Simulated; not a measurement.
**RuRh2: from a guess to a relaxed structure**

The task: take a trial cell of RuRh2 to zero force and stress.

Computed with an electronic-structure code (DFT PBE, scalar-relativistic, plane waves, PAW, unless a step's input says otherwise).

2 further runs of the same task are left out: 1 that didn't finish, 1 set aside as unsound or not needed.

### Step 1. The structure to begin with

Symmetry: Pn-3m, No. 224, cubic system. Conventional cell: a = 4.289 Å, b = 4.289 Å, c = 4.289 Å, α = 90.00°, β = 90.00°, γ = 90.00°. Ru (site symmetry -43m) is surrounded by 4 Rh at 1.86 Å. Rh (site symmetry -3m) is surrounded by 2 Ru at 1.86 Å.

Structure file:

```
Ru Rh
1.0
     4.28887    0.00000    0.00000
     0.00000    4.28887    0.00000
     0.00000    0.00000    4.28887
Ru Rh
2 4
Direct
  0.00000 0.00000 0.00000
  0.50000 0.50000 0.50000
  0.25000 0.25000 0.25000
  0.75000 0.75000 0.25000
  0.75000 0.25000 0.75000
  0.25000 0.75000 0.75000
```

Recipe of the guess: random cell by space group and Wyckoff sites (Pn-3m, No. 224). Lengths come from tabulated atomic sizes and are only a guess.

### Step 2. The guess as it stands, on a coarse mesh

File input.yaml:

```yaml
crystal:
  lattice:
    - [4.28886816, 0.0, 0.0]
    - [0.0, 4.28886816, 0.0]
    - [0.0, 0.0, 4.28886816]
  atoms:
    - { symbol: Ru, position: [0.0, 0.0, 0.0] }
    - { symbol: Ru, position: [0.5, 0.5, 0.5] }
    - { symbol: Rh, position: [0.25, 0.25, 0.25] }
    - { symbol: Rh, position: [0.75, 0.75, 0.25] }
    - { symbol: Rh, position: [0.75, 0.25, 0.75] }
    - { symbol: Rh, position: [0.25, 0.75, 0.75] }
basis:
  ecutwfc: 420
kpoints:
  mp_grid: { grid: [4, 4, 4] }
hamiltonian:
  xc: pbe
scf:
  occupations: { method: gaussian, width: 0.1 }
  lower_state_search: "off"
output:
  forces: true
  stress: true
  eigenvalues: true
```

Command:

```sh
$ dft run input.yaml --threads 1 --pin off --max-ram 2560MiB --backend cpu --events-out ev --progress --plain --runs-dir out
```

Output, cut to the lines that bear on the results:

```text
[...]
SCF converged after 8 iterations
Free energy (F): -37328.737010 eV
[...]
E sigma→0 (E₀):  -37328.723887 eV
Entropy (-TS):   -0.026247 eV (-4.374 meV/atom)
Fermi energy:    24.948629 eV
[...]
--- Forces (eV/Å), atoms counted from 1 ---
  atom   1  Ru     0.00000000    -0.00000000    -0.00000000
  atom   2  Ru    -0.00000000     0.00000000     0.00000000
  atom   3  Rh     0.00000000    -0.00000000    -0.00000000
  atom   4  Rh     0.00000000    -0.00000000     0.00000000
  atom   5  Rh     0.00000000    -0.00000000     0.00000000
  atom   6  Rh     0.00000000    -0.00000000    -0.00000000
[...]
--- Stress (GPa, compression-positive) ---
      238.842677      -0.000000       0.000000
        0.000000     238.842677       0.000000
        0.000000       0.000000     238.842677
  P = ⅓ Tr σ = 238.8427 GPa (2388.427 kbar)
--- Band table (eV; the first three rows and the last of 10) ---
[...]
```

Wall time 3.2 s (1 thread of Arm Neoverse V1, shared host); peak memory 0.35 GiB.

Read-out: pressure 238.8 GPa, largest force 0.00 eV/Å, gap on this mesh none (metal). A cheap, loose relaxation comes first.

### Step 3. A loose first relaxation

Edit input.yaml of step 2 so:

```diff
@@ -25 +25,6 @@
   eigenvalues: true
+relax:
+  adjacent_minimum: "off"
+  f_tol: 0.04
+  max_steps: 70
+  cell: { stress_tol: 0.4 }
```

Command:

```sh
$ dft run input.yaml --threads 1 --pin off --max-ram 2560MiB --backend cpu --events-out ev --progress --plain --runs-dir out
```

Output:

```text
Warning: RAYON_NUM_THREADS=1 ignored (pool sized by the plan → 1); use --threads N
Engine: dft, aarch64-unknown-linux-gnu
Pseudopotentials: kind: paw
Pseudopotential: Ru, paw, valence charge 16, recommended cutoff 420 eV (normal), Ru.paw
Pseudopotential: Rh, paw, valence charge 17, recommended cutoff 420 eV (normal), Rh.paw
Functional definition: PBE
  parameter kappa = 0.804
  parameter beta = 0.06672455060314922
  exchange = pbe_x(kappa = kappa, mu = beta*pi^2/3)
  correlation = pbe_c(beta = beta)
Crystal: 6 atoms, lattice volume = 78.891 Å³
Basis set: ecut = 420 eV, 1551 PW (Γ), exchange–correlation on 60×60×60 points (8 copies of the dense FFT grid, shifted against one another)
Bands: 60, of which v1, the nominal top of the filled ones, is band 50 counted from 1 (49 counted from 0)
Symmetry: 48 space group operations
Space group: Pn-3m (ITA 224), of the structure as read, at distance tolerance 4.3e-5 Å
k-points: 10 of 64
Non-local potential: Ru, projectors of the file, l = 0: 3, l = 1: 2, l = 2: 2, l = 3: 1
Non-local potential: Rh, projectors of the file, l = 0: 3, l = 1: 2, l = 2: 2, l = 3: 1
PAW form: soft (Blöchl's): semilocal exchange-correlation on the pseudo side does not see the compensation charge
PAW one-centre angular grid: Ru, 590 points (default); XC on 64 Gauss nodes
PAW one-centre angular grid: Rh, 590 points (default); XC on 64 Gauss nodes
Initial density: superposition of atomic densities (neutral atoms: chi_scale 0, normalization atom), corrected by the library's trained network
Initial wavefunctions: pseudopotential atomic-orbital guess
Functional: x = pbe(κ = 0.804, μ = 0.2195149727645171), c = pbe(β = 0.06672455060314922)
SCF iter   1: F=—  HF=-37328.837602 eV  |F-HF|=—  |Δ(HF+E_count)|=         —  Δρ=3.70e-2  dr2=6.05e-1  ethr=1.77e-3  ⟨swp⟩=6.2  Hψ=2128  notcnv=0
preconditioner: auto → Kerker (q_TF=auto, 2.838 Å⁻¹)  [metal: Δε(μ)=0.102 eV  Ē_g=8.180 eV  σ=0.100 eV  W_gap=0.47  n_scr=26 (ndim 8)  ℏωp=30.1 eV  f_vac=0.000  D(μ)=6.37/eV (n_scr^D=80)]
SCF iter   2: F=—  HF=-37328.803569 eV  |F-HF|=—  |Δ(HF+E_count)|=   3.40e-2  Δρ=1.97e-2  dr2=1.81e-1  ethr=6.05e-4  ⟨swp⟩=2.0  Hψ=846  notcnv=0  defer=15
SCF iter   3: F=—  HF=-37328.736995 eV  |F-HF|=—  |Δ(HF+E_count)|=   6.66e-2  Δρ=2.46e-3  dr2=3.50e-3  ethr=1.81e-4  ⟨swp⟩=2.1  Hψ=968  notcnv=0  defer=15
SCF iter   4: F=—  HF=-37328.736957 eV  |F-HF|=—  |Δ(HF+E_count)|=   3.80e-5  Δρ=6.79e-4  dr2=2.94e-4  ethr=3.50e-6  ⟨swp⟩=2.5  Hψ=980  notcnv=0  defer=15
SCF iter   5: F=—  HF=-37328.736967 eV  |F-HF|=—  |Δ(HF+E_count)|=   1.04e-5  Δρ=2.05e-4  dr2=2.02e-5  ethr=2.94e-7  ⟨swp⟩=2.1  Hψ=975  notcnv=0  defer=15
SCF iter   6: F=—  HF=-37328.737010 eV  |F-HF|=—  |Δ(HF+E_count)|=   4.28e-5  Δρ=4.75e-5  dr2=1.15e-6  ethr=2.02e-8  ⟨swp⟩=2.3  Hψ=906  notcnv=0  defer=15
SCF iter   7: F=—  HF=-37328.737010 eV  |F-HF|=—  |Δ(HF+E_count)|=   1.10e-7  Δρ=1.57e-5  dr2=1.21e-7  ethr=1.00e-10  ⟨swp⟩=9.1  Hψ=2515  notcnv=0
SCF iter   8: F=-37328.737010 eV  HF=-37328.737010 eV  |F-HF|=1.44e-9  |Δ(HF+E_count)|=   6.82e-9  Δρ=3.53e-6  dr2=6.01e-9  ethr=1.00e-10  ⟨swp⟩=4.2  Hψ=1845  notcnv=0
SCF 1 converged in 8 iterations: F = -37328.737010 eV  dr2 = 6.01e-9
relax step   1: F+E_penalty+E_count = -37328.73701012 eV  Δ(F+E_penalty+E_count) = +0.000e0 eV  max|allowed force component| = 2.698e-18 eV/Å  Δτ_max = 0.0000 Å  P = +238.843 GPa  Ω = 78.891 Å³  (8 SCF iters, dr2 threshold 1.00e-7 eV, accepted)
Crystal: 6 atoms, lattice volume = 91.001 Å³
Basis set: ecut = 420 eV, 1791 PW (Γ), exchange–correlation on 60×60×60 points (8 copies of the dense FFT grid, shifted against one another)
Initial density: handed on by an earlier stage of this run
Initial wavefunctions: those handed on with the density
iter 1 solved again at ethr=1.88e-4 eV; its pass at ethr=3.10e-3 eV (dr2=1.88e-1 eV) is discarded
SCF iter   1: F=—  HF=-37342.276784 eV  |F-HF|=—  |Δ(HF+E_count)|=         —  Δρ=1.63e-2  dr2=1.89e-1  ethr=1.88e-4  ⟨swp⟩=1.0  Hψ=2964  notcnv=0
preconditioner: auto → Resta (q_TF=auto, 2.772 Å⁻¹)  ε∞=17.2  [insulator: Δε(μ)=0.119 eV  Ē_g=6.973 eV  σ=0.100 eV  W_gap=0.57  n_scr=26 (ndim 8)  ℏωp=28.1 eV  f_vac=0.000  D(μ)=4.57/eV (n_scr^D=32)  ε∞_Penn≈17.2]
SCF iter   2: F=—  HF=-37342.253150 eV  |F-HF|=—  |Δ(HF+E_count)|=   2.36e-2  Δρ=7.56e-3  dr2=3.67e-2  ethr=1.88e-4  ⟨swp⟩=2.8  Hψ=966  notcnv=0
SCF iter   3: F=—  HF=-37342.248894 eV  |F-HF|=—  |Δ(HF+E_count)|=   4.26e-3  Δρ=1.16e-3  dr2=5.47e-4  ethr=3.67e-5  ⟨swp⟩=2.0  Hψ=898  notcnv=0
SCF iter   4: F=—  HF=-37342.249205 eV  |F-HF|=—  |Δ(HF+E_count)|=   3.11e-4  Δρ=2.22e-4  dr2=4.77e-5  ethr=5.47e-7  ⟨swp⟩=2.2  Hψ=1112  notcnv=0
SCF iter   5: F=—  HF=-37342.249207 eV  |F-HF|=—  |Δ(HF+E_count)|=   1.96e-6  Δρ=5.84e-5  dr2=3.16e-6  ethr=4.77e-8  ⟨swp⟩=2.3  Hψ=884  notcnv=0
SCF iter   6: F=-37342.249207 eV  HF=-37342.249207 eV  |F-HF|=6.39e-9  |Δ(HF+E_count)|=   2.14e-7  Δρ=1.27e-5  dr2=9.05e-8  ethr=6.00e-10  ⟨swp⟩=5.3  Hψ=2437  notcnv=0
SCF 2 converged in 6 iterations: F = -37342.249207 eV  dr2 = 9.05e-8
relax step   2: F+E_penalty+E_count = -37342.24920652 eV  Δ(F+E_penalty+E_count) = -1.351e1 eV  max|allowed force component| = 9.252e-18 eV/Å  Δτ_max = 0.0000 Å  P = +130.124 GPa  Ω = 91.001 Å³  energy of the carried Pulay correction = -2.233e-2 eV  (6 SCF iters, dr2 threshold 6.00e-7 eV, accepted)
Crystal: 6 atoms, lattice volume = 104.290 Å³
Basis set: ecut = 420 eV, 2007 PW (Γ), exchange–correlation on 60×60×60 points (8 copies of the dense FFT grid, shifted against one another)
iter 1 solved again at ethr=1.53e-4 eV; its pass at ethr=3.10e-3 eV (dr2=1.53e-1 eV) is discarded
SCF iter   1: F=—  HF=-37350.053573 eV  |F-HF|=—  |Δ(HF+E_count)|=         —  Δρ=1.27e-2  dr2=1.47e-1  ethr=1.53e-4  ⟨swp⟩=1.7  Hψ=2688  notcnv=0
preconditioner: auto → Kerker (q_TF=auto, 2.709 Å⁻¹)  [metal: Δε(μ)=0.085 eV  Ē_g=5.945 eV  σ=0.100 eV  W_gap=0.45  n_scr=32 (ndim 8)  ℏωp=26.2 eV  f_vac=0.000  D(μ)=6.24/eV (n_scr^D=80)]
SCF iter   2: F=—  HF=-37350.038547 eV  |F-HF|=—  |Δ(HF+E_count)|=   1.50e-2  Δρ=5.90e-3  dr2=3.04e-2  ethr=1.47e-4  ⟨swp⟩=1.1  Hψ=613  notcnv=0
SCF iter   3: F=—  HF=-37350.035994 eV  |F-HF|=—  |Δ(HF+E_count)|=   2.55e-3  Δρ=9.14e-4  dr2=4.14e-4  ethr=3.04e-5  ⟨swp⟩=2.2  Hψ=864  notcnv=0
SCF iter   4: F=—  HF=-37350.036239 eV  |F-HF|=—  |Δ(HF+E_count)|=   2.45e-4  Δρ=1.99e-4  dr2=4.62e-5  ethr=4.14e-7  ⟨swp⟩=2.4  Hψ=1023  notcnv=0
SCF iter   5: F=—  HF=-37350.036246 eV  |F-HF|=—  |Δ(HF+E_count)|=   7.05e-6  Δρ=5.30e-5  dr2=4.02e-6  ethr=4.62e-8  ⟨swp⟩=1.6  Hψ=750  notcnv=0
SCF iter   6: F=-37350.036247 eV  HF=-37350.036247 eV  |F-HF|=5.91e-8  |Δ(HF+E_count)|=   8.76e-8  Δρ=1.51e-5  dr2=2.12e-7  ethr=6.00e-10  ⟨swp⟩=5.1  Hψ=2364  notcnv=0
SCF 3 converged in 6 iterations: F = -37350.036247 eV  dr2 = 2.12e-7
relax step   3: F+E_penalty+E_count = -37350.03624651 eV  Δ(F+E_penalty+E_count) = -7.787e0 eV  max|allowed force component| = 1.311e-17 eV/Å  Δτ_max = 0.0000 Å  P = +64.698 GPa  Ω = 104.290 Å³  energy of the carried Pulay correction = -4.347e-2 eV  (6 SCF iters, dr2 threshold 6.00e-7 eV, accepted)
[... from here on, the SCF cycles and remarks between the steps are left out ...]
relax step   4: F+E_penalty+E_count = -37353.91730319 eV  Δ(F+E_penalty+E_count) = -3.881e0 eV  max|allowed force component| = 2.776e-17 eV/Å  Δτ_max = 0.0000 Å  P = +22.490 GPa  Ω = 119.203 Å³  energy of the carried Pulay correction = -6.389e-2 eV  (6 SCF iters, dr2 threshold 6.00e-7 eV, accepted)
relax step   5: F+E_penalty+E_count = -37354.65400915 eV  Δ(F+E_penalty+E_count) = -7.367e-1 eV  max|allowed force component| = 2.433e-17 eV/Å  Δτ_max = 0.0000 Å  P = -2.444 GPa  Ω = 131.866 Å³  energy of the carried Pulay correction = -7.903e-2 eV  (6 SCF iters, dr2 threshold 6.00e-7 eV, accepted)
relax step   6: F+E_penalty+E_count = -37354.66607091 eV  Δ(F+E_penalty+E_count) = -1.206e-2 eV  max|allowed force component| = 1.797e-17 eV/Å  Δτ_max = 0.0000 Å  P = -0.030 GPa  Ω = 130.507 Å³  energy of the carried Pulay correction = -7.749e-2 eV  (6 SCF iters, dr2 threshold 6.00e-7 eV, accepted)
relax step   7: F+E_penalty+E_count = -37355.66110820 eV  Δ(F+E_penalty+E_count) = -9.950e-1 eV  max|allowed force component| = 1.566e-17 eV/Å  Δτ_max = 0.0000 Å  P = +11.746 GPa  Ω = 130.507 Å³  stress off target by 1.17e1 GPa  SCF on the basis re-selected at this cell (its energy is not comparable with the rows above)  (8 SCF iters)
relax step   8: F+E_penalty+E_count = -37356.00306402 eV  Δ(F+E_penalty+E_count) = -3.420e-1 eV  max|allowed force component| = 2.043e-17 eV/Å  Δτ_max = 0.0000 Å  P = +5.239 GPa  Ω = 137.158 Å³  energy of the carried Pulay correction = -4.288e-3 eV  (6 SCF iters, dr2 threshold 6.00e-7 eV, accepted)
relax step   9: F+E_penalty+E_count = -37356.10499585 eV  Δ(F+E_penalty+E_count) = -1.019e-1 eV  max|allowed force component| = 1.484e-17 eV/Å  Δτ_max = 0.0000 Å  P = +0.812 GPa  Ω = 143.023 Å³  energy of the carried Pulay correction = -9.889e-3 eV  (6 SCF iters, dr2 threshold 6.00e-7 eV, accepted)
relax step  10: F+E_penalty+E_count = -37356.10677589 eV  Δ(F+E_penalty+E_count) = -1.780e-3 eV  max|allowed force component| = 2.313e-17 eV/Å  Δτ_max = 0.0000 Å  P = +0.069 GPa  Ω = 144.154 Å³  energy of the carried Pulay correction = -1.121e-2 eV  (6 SCF iters, dr2 threshold 6.00e-7 eV, accepted)
iter 1 solved again at ethr=4.02e-7 eV; its pass at ethr=3.10e-3 eV (dr2=4.02e-4 eV) is discarded
SCF iter   1: F=—  HF=-37356.100787 eV  |F-HF|=—  |Δ(HF+E_count)|=         —  Δρ=1.01e-3  dr2=5.14e-5  ethr=4.02e-7  ⟨swp⟩=3.0  Hψ=3713  notcnv=0
preconditioner: auto → Kerker (q_TF=auto, 2.567 Å⁻¹)  [metal: Δε(μ)=0.017 eV  Ē_g=4.055 eV  σ=0.100 eV  W_gap=0.10  n_scr=32 (ndim 8)  ℏωp=22.3 eV  f_vac=0.000  D(μ)=12.35/eV (n_scr^D=146)]
SCF iter   2: F=—  HF=-37356.109996 eV  |F-HF|=—  |Δ(HF+E_count)|=   9.21e-3  Δρ=5.09e-4  dr2=1.06e-5  ethr=5.14e-8  ⟨swp⟩=2.0  Hψ=796  notcnv=0
SCF iter   3: F=—  HF=-37356.113078 eV  |F-HF|=—  |Δ(HF+E_count)|=   3.08e-3  Δρ=6.14e-5  dr2=3.18e-7  ethr=1.06e-8  ⟨swp⟩=2.3  Hψ=1079  notcnv=0
SCF iter   4: F=—  HF=-37356.113125 eV  |F-HF|=—  |Δ(HF+E_count)|=   4.68e-5  Δρ=8.93e-6  dr2=2.95e-8  ethr=3.18e-10  ⟨swp⟩=2.8  Hψ=1041  notcnv=0
SCF iter   5: F=—  HF=-37356.113126 eV  |F-HF|=—  |Δ(HF+E_count)|=   7.49e-7  Δρ=1.86e-6  dr2=8.38e-9  ethr=2.95e-11  ⟨swp⟩=2.2  Hψ=755  notcnv=0
SCF iter   6: F=-37356.113126 eV  HF=-37356.113126 eV  |F-HF|=2.91e-11  |Δ(HF+E_count)|=  7.42e-10  Δρ=5.86e-7  dr2=6.16e-10  ethr=3.84e-12  ⟨swp⟩=4.0  Hψ=2125  notcnv=0
SCF 11 converged in 6 iterations: F = -37356.113126 eV  dr2 = 6.16e-10
relax step  11: F+E_penalty+E_count = -37356.11312558 eV  Δ(F+E_penalty+E_count) = -6.350e-3 eV  max|allowed force component| = 2.255e-17 eV/Å  Δτ_max = 0.0000 Å  P = -0.036 GPa  Ω = 144.154 Å³  stress off target by 3.61e-2 GPa  SCF on the basis re-selected at this cell (its energy is not comparable with the rows above)  (6 SCF iters)
basis re-selected at this cell: Δ(F+E_penalty+E_count) = -6.350e-3 eV, ΔP = -0.105 GPa vs the last step (what re-selecting the basis moved, of the pressure what is left beyond the Pulay correction that the steps carried, after the strain that the cell walked since its last selection, with what the two solves' SCF thresholds leave and, on support functions, any second-order correction that the steps lacked; it is no measure of the basis error at this ecutwfc). This SCF's stress stands 3.61e-2 GPa from its target on what of the cell is left free (relax.cell.stress_tol is 4.00e-1 GPa) and its largest allowed force component is 2.26e-17 eV/Å (relax.f_tol is 4.00e-2 eV/Å): within both
SCF converged after 6 iterations
Free energy (F): -37356.113126 eV
Harris-Foulkes:  -37356.113126 eV  (|F-HF|=2.91e-11)
Internal energy: -37356.051325 eV  (E = F + TS)
E sigma→0 (E₀):  -37356.082225 eV
Entropy (-TS):   -0.061800 eV (-10.300 meV/atom)
Fermi energy:    10.835003 eV
--- Per-component energies (eV) ---
  E_band       = -1571.531191
  E_kinetic    = 3326.302649
  E_local      = -14576.695572  (includes V_loc(G=0)·N_el)
  E_nonlocal   = 2130.309176
  E_hartree    = 5334.279307
  E_xc         = -1254.431900
  E_vxc        = -1572.653136  (∫ρ·V_xc dr)
  E_paw        = -21281.452207  (= ΣΔE_a)
  E_vpaw       = -1547.358629  (= ΣTr[D̂ρ^β])
  E_aug_tail   = 0.003189  (compensation charges beyond the density's cutoff)
  E_ewald      = -11034.365967
  E_smearing   = -0.061800  (= −TS)
  E_closure    = 0.000000  (closes the sum)
  Σ components = -37356.113126   (vs F -37356.113126, Δ=0.00e0)
--- Forces (eV/Å), atoms counted from 1 ---
  atom   1  Ru     0.00000000     0.00000000     0.00000000
  atom   2  Ru    -0.00000000    -0.00000000    -0.00000000
  atom   3  Rh    -0.00000000     0.00000000    -0.00000000
  atom   4  Rh     0.00000000    -0.00000000    -0.00000000
  atom   5  Rh    -0.00000000    -0.00000000     0.00000000
  atom   6  Rh    -0.00000000     0.00000000    -0.00000000
  max |Σ_I F_I| component: 2.66e-28 eV/Å
--- Stress (GPa, compression-positive) ---
       -0.036066       0.000000      -0.000000
        0.000000      -0.036066      -0.000000
       -0.000000      -0.000000      -0.036066
  P = ⅓ Tr σ = -0.0361 GPa (-0.361 kbar)
--- Band table (eV; the first three rows and the last of 10) ---
  k-point 0: bands = ["-67.1760", "-67.1670", "-67.1670", "-67.1670", "-62.0359", "-62.0207", "-35.9712", "-35.9712", "-35.9712", "-35.7840", "-34.7695", "-34.7695", "-34.7613", "-34.7613", "-34.7613", "-34.7590", "-34.7590", "-34.7590", "-32.1177", "-32.1177", "-32.1177", "-31.8884", "-31.8884", "-31.8884", "5.7759", "5.7759", "5.7759", "5.8811", "6.2261", "6.2261", "7.9084", "8.1123", "8.1123", "8.1123", "8.2874", "8.2874", "9.0233", "9.0233", "9.0233", "9.3489", "9.3489", "9.3489", "9.4711", "9.4711", "9.6066", "9.6066", "9.6066", "10.3999", "10.3999", "10.3999", "11.5342", "12.2312", "12.2312", "12.2312", "12.5491", "12.5491", "14.5520", "14.5520", "14.7524", "14.7524"]
  k-point 1: bands = ["-67.1747", "-67.1683", "-67.1670", "-67.1670", "-62.0337", "-62.0229", "-35.9710", "-35.9710", "-35.9449", "-35.8127", "-34.7685", "-34.7679", "-34.7627", "-34.7615", "-34.7615", "-34.7605", "-34.7593", "-34.7593", "-32.1138", "-32.1138", "-32.0827", "-31.9207", "-31.8919", "-31.8919", "5.9164", "5.9227", "5.9227", "6.1497", "6.3802", "6.3914", "7.5501", "7.5770", "7.6031", "7.6031", "7.6374", "8.4772", "9.0158", "9.0158", "9.2664", "9.5612", "9.5892", "9.6348", "9.6348", "9.7682", "9.9259", "9.9911", "9.9911", "10.3140", "10.3140", "10.4720", "10.9942", "11.6154", "12.0277", "12.0277", "12.1944", "12.2436", "14.1607", "14.6767", "14.6767", "14.9364"]
  k-point 2: bands = ["-67.1715", "-67.1715", "-67.1670", "-67.1670", "-62.0283", "-62.0283", "-35.9708", "-35.9708", "-35.8800", "-35.8800", "-34.7658", "-34.7658", "-34.7642", "-34.7642", "-34.7619", "-34.7619", "-34.7596", "-34.7596", "-32.1098", "-32.1098", "-32.0004", "-32.0004", "-31.8955", "-31.8955", "6.1343", "6.1343", "6.2222", "6.2222", "6.8777", "6.8777", "6.9351", "6.9351", "7.1703", "7.1703", "7.7438", "7.7438", "9.0169", "9.0169", "9.4869", "9.4869", "9.7415", "9.7415", "9.7983", "9.7983", "10.1780", "10.1780", "10.4148", "10.4148", "10.5358", "10.5358", "11.4162", "11.4162", "11.5169", "11.5169", "11.7620", "11.7620", "14.6798", "14.6798", "15.0797", "15.0797"]
  k-point 9: bands = ["-67.1752", "-67.1673", "-67.1673", "-67.1673", "-62.0360", "-62.0207", "-35.9711", "-35.9711", "-35.9711", "-35.7846", "-34.7735", "-34.7735", "-34.7735", "-34.7569", "-34.7569", "-34.7553", "-34.7553", "-34.7553", "-32.1174", "-32.1174", "-32.1174", "-31.8887", "-31.8887", "-31.8887", "5.9423", "5.9423", "5.9423", "6.2832", "6.2832", "6.7678", "8.2654", "8.2654", "8.2654", "8.6150", "8.6150", "8.6150", "8.8242", "8.8242", "8.9755", "8.9755", "8.9755", "9.1758", "9.1758", "9.1758", "9.7488", "9.7488", "9.7488", "10.3196", "10.3196", "10.3426", "11.6117", "11.6117", "11.6117", "11.9916", "11.9916", "11.9916", "12.1319", "12.5634", "12.5634", "14.5296"]
--- Relaxed structure (9 steps of the walk, 9 accepted, 2 SCFs on fresh bases) ---
  F+E_penalty+E_count = -37356.11312558 eV   max|allowed force component| = 2.255e-17 eV/Å   (the final SCF, on the basis selected at the relaxed cell)
  cell:  # Å, volume = 144.1537 Å³
    - [5.24334751463347, -3.2097578545813054e-33, 7.703719777548945e-34]
    - [-5.007292469342725e-33, 5.24334751463347, 1.2839532962581572e-34]
    - [-1.6691392851356043e-33, 1.2839532962581572e-34, 5.24334751463347]
  atoms:
    - { symbol: Ru, position: [-1.1574716379264838e-35, 2.7674498815136076e-35, 1.9465793279378302e-36] }
    - { symbol: Ru, position: [0.5, 0.5, 0.5] }
    - { symbol: Rh, position: [0.25, 0.25, 0.25] }
    - { symbol: Rh, position: [0.7499999999999999, 0.7499999999999999, 0.25] }
    - { symbol: Rh, position: [0.7499999999999999, 0.25, 0.7499999999999999] }
    - { symbol: Rh, position: [0.25, 0.7499999999999999, 0.7499999999999999] }
```

Run time: 42 s. Hardware: 1 thread of Arm Neoverse V1, shared host; peak memory 0.42 GiB.

Step by step:

| step | energy from step 1 (eV/cell) | largest force component (eV/Å) | pressure (GPa) | volume (Å³) |
| --- | --- | --- | --- | --- |
| 1 | 0.0000 | 0.0000 | 238.84 | 78.89 |
| 2 | -13.5122 | 0.0000 | 130.12 | 91.00 |
| 3 | -21.2992 | 0.0000 | 64.70 | 104.29 |
| 4 | -25.1803 | 0.0000 | 22.49 | 119.20 |
| 5 | -25.9170 | 0.0000 | -2.44 | 131.87 |
| 6 | -25.9291 | 0.0000 | -0.03 | 130.51 |
| 7 | -26.9241 | 0.0000 | 11.75 | 130.51 |
| 8 | -27.2661 | 0.0000 | 5.24 | 137.16 |
| 9 | -27.3680 | 0.0000 | 0.81 | 143.02 |
| 10 | -27.3698 | 0.0000 | 0.07 | 144.15 |
| 11 | -27.3761 | 0.0000 | -0.04 | 144.15 |

Step 1 is the start. Steps 7, 11 each repeat the geometry before them on a plane-wave basis chosen anew, so the energy can jump there without any move.

|  | before | after | change |
| --- | --- | --- | --- |
| a (Å) | 4.289 | 5.243 | +22.3 % |
| b (Å) | 4.289 | 5.243 | +22.3 % |
| c (Å) | 4.289 | 5.243 | +22.3 % |
| volume (Å³/atom) | 13.15 | 24.03 | +82.7 % |
| shortest distance (Å) | 1.857 | 2.270 | +22.3 % |
| space group (0.01 Å) | Pn-3m | Pn-3m | same |

Forces and stress were held to the start's 48 operations: a distortion of lower symmetry was not tested.

(Part 1 of 2 ends here.)
